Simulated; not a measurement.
# A Ge vacancy in chalcopyrite ZnGeP2, 63 atoms, charge −4, part 3 of 3

PAW. Earlier steps stand in the parts before.

## 5. HSE06 on the same atoms

in.yaml reads:

```yaml
crystal:
  lattice:
    - [10.848265, -0.000089, -0.000031]
    - [-0.000089, 10.848265, -0.000031]
    - [-0.000030, -0.000030, 10.708528]
  atoms:
    - { symbol: Zn, position: [0.000643, 0.997872, 0.998311] }
    - { symbol: Zn, position: [0.999032, 0.505440, 0.006931] }
    - { symbol: Zn, position: [0.511309, 0.992791, 0.996532] }
    - { symbol: Zn, position: [0.499336, 0.502006, 0.991297] }
    - { symbol: Zn, position: [0.002585, 0.251617, 0.251041] }
    - { symbol: Zn, position: [0.004154, 0.749073, 0.241327] }
    - { symbol: Zn, position: [0.515641, 0.261275, 0.258291] }
    - { symbol: Zn, position: [0.499153, 0.746604, 0.254816] }
    - { symbol: Zn, position: [0.260158, 0.988129, 0.743906] }
    - { symbol: Zn, position: [0.232678, 0.484397, 0.756997] }
    - { symbol: Zn, position: [0.731512, 0.986935, 0.756050] }
    - { symbol: Zn, position: [0.759315, 0.490555, 0.749383] }
    - { symbol: Zn, position: [0.260179, 0.260766, 0.502262] }
    - { symbol: Zn, position: [0.236952, 0.768130, 0.499556] }
    - { symbol: Zn, position: [0.733085, 0.259105, 0.492108] }
    - { symbol: Zn, position: [0.755916, 0.746169, 0.491652] }
    - { symbol: Ge, position: [0.998461, 0.008169, 0.502352] }
    - { symbol: Ge, position: [0.999972, 0.500979, 0.498003] }
    - { symbol: Ge, position: [0.494761, 0.995367, 0.500521] }
    - { symbol: Ge, position: [0.253171, 0.001936, 0.249744] }
    - { symbol: Ge, position: [0.263113, 0.508932, 0.258543] }
    - { symbol: Ge, position: [0.753693, 0.001654, 0.248822] }
    - { symbol: Ge, position: [0.740865, 0.493537, 0.253269] }
    - { symbol: Ge, position: [0.253974, 0.250801, 0.001769] }
    - { symbol: Ge, position: [0.263194, 0.745932, 0.986231] }
    - { symbol: Ge, position: [0.755196, 0.246408, 0.999037] }
    - { symbol: Ge, position: [0.737102, 0.759684, 0.990954] }
    - { symbol: Ge, position: [0.001157, 0.241319, 0.748057] }
    - { symbol: Ge, position: [0.997359, 0.750019, 0.749210] }
    - { symbol: Ge, position: [0.496887, 0.251310, 0.750723] }
    - { symbol: Ge, position: [0.461617, 0.613298, 0.620098] }
    - { symbol: P, position: [0.127318, 0.124365, 0.123765] }
    - { symbol: P, position: [0.138039, 0.626498, 0.121454] }
    - { symbol: P, position: [0.627192, 0.126008, 0.125031] }
    - { symbol: P, position: [0.624796, 0.624582, 0.122451] }
    - { symbol: P, position: [0.135360, 0.124508, 0.623795] }
    - { symbol: P, position: [0.122804, 0.624852, 0.625471] }
    - { symbol: P, position: [0.619912, 0.123915, 0.623968] }
    - { symbol: P, position: [0.662033, 0.650422, 0.655520] }
    - { symbol: P, position: [0.379353, 0.376822, 0.127146] }
    - { symbol: P, position: [0.377087, 0.874241, 0.123336] }
    - { symbol: P, position: [0.873610, 0.375572, 0.126634] }
    - { symbol: P, position: [0.872154, 0.872059, 0.121480] }
    - { symbol: P, position: [0.380213, 0.128629, 0.372172] }
    - { symbol: P, position: [0.373982, 0.636836, 0.396203] }
    - { symbol: P, position: [0.871105, 0.131534, 0.377059] }
    - { symbol: P, position: [0.879258, 0.621404, 0.363628] }
    - { symbol: P, position: [0.129712, 0.379669, 0.373810] }
    - { symbol: P, position: [0.114986, 0.885009, 0.369663] }
    - { symbol: P, position: [0.608622, 0.404067, 0.392510] }
    - { symbol: P, position: [0.627421, 0.877231, 0.373495] }
    - { symbol: P, position: [0.112429, 0.365711, 0.883678] }
    - { symbol: P, position: [0.127732, 0.871806, 0.872379] }
    - { symbol: P, position: [0.629137, 0.369999, 0.874718] }
    - { symbol: P, position: [0.598257, 0.850463, 0.857909] }
    - { symbol: P, position: [0.383357, 0.389237, 0.631468] }
    - { symbol: P, position: [0.390986, 0.856992, 0.626812] }
    - { symbol: P, position: [0.879178, 0.365874, 0.620268] }
    - { symbol: P, position: [0.874081, 0.877630, 0.623691] }
    - { symbol: P, position: [0.377543, 0.121466, 0.877091] }
    - { symbol: P, position: [0.375483, 0.614442, 0.850067] }
    - { symbol: P, position: [0.870609, 0.116154, 0.868286] }
    - { symbol: P, position: [0.874464, 0.629081, 0.878897] }
  symmetry: { detect: false }
kpoints:
  mp_grid: { grid: [1, 1, 1], shift: [0.25, 0.25, 0.25] }
hamiltonian:
  xc: hse06
total_charge: -4
scf:
  occupations: { method: fermi_dirac, width: 0.01 }
output:
  forces: true
  eigenvalues: true
  populations: true
  charged_corrections: { epsilon: 11 }
  eigenstates: { kpoints: [[0.25, 0.25, 0.25]], e_range: [-6.0, 6.0], localisation: true }
```

Run with:

```bash
dft run in.yaml --threads 8 --pin off --max-ram 118750MiB --runs-dir r --events-out ev --progress --plain --backend cuda --devices 0, --max-vram 170GiB
```

The log of this run was not kept. Its report gave:

| item | value |
| --- | --- |
| plane waves | 24611 |
| k points | 1 |
| bands | 346 |
| electrons | 566 |
| SCF iterations | 29 |
| outer exchange loops | 3 |
| free energy (eV) | -141717.9556 |
| E at zero smearing (eV) | -141717.9556 |
| Fermi energy (eV) | 7.833 |
| largest force (eV/Å) | 0.428 on atom 39 |
| monopole term (eV) | 2.751 |

It took 22 s on 1 × NVIDIA GB200 with 8 threads of Arm Neoverse-V2, shared host; peak host memory 4.1 GiB.

At the single k point (¼, ¼, ¼) the filled levels end at 7.467 eV and the empty ones begin at 8.200 eV, a spacing of 0.73 eV. This point lies off Γ, so the spacing can exceed the gap by much.

Frontier states and how far they spread:

| level (eV) | spin | filling | atoms sharing it | main element | its share | largest atom |
| --- | --- | --- | --- | --- | --- | --- |
| -0.59 | both | 2.00 | 24.4 | P | 0.75 | P50 (0.14) |
| 0.00 | both | 2.00 | 6.9 | P | 0.72 | P39 (0.33) |
| 0.73 | both | 0.00 | 15.5 | P | 0.58 | Ge31 (0.17) |

## 6. Outcome

The summary covers parts 1 to 3.

```
                   level         time  top filled to lowest empty (eV)
      PBEsol, relaxation  4.3 s (GPU)                             1.05
                   HSE06   22 s (GPU)                             1.77
HSE06, at the band's top   22 s (GPU)                             0.73
```

| quantity | value |
| --- | --- |
| relaxation | 5 recorded steps, 1.94 eV gained |
| largest shift | 0.47 Å (P39) |
| barrier forwards, backwards | 2.21, 2.21 eV |
| jump | Ge by 3.55 Å |
| band iterations | 21 |
| top less start by HSE06 | 2.63 eV |

The relaxation lowers the energy by 1.94 eV; the largest shift is 0.47 Å (P39). The PBEsol barrier is 2.21 eV forwards and 2.21 eV back, about 86 times kT at 300 K, without charge corrections. The cell's size and k points aren't converged for it. The program's check left the order of the top open. On the same two geometries HSE06 gives 2.63 eV. At the same k points, PBEsol gives a spacing 0.72 eV smaller than the 1.77 eV of HSE06. In a defect cell this spacing can involve defect levels, so it need not be the gap. Spin–orbit coupling is left out, which matters for the band edges of the heavier elements here.
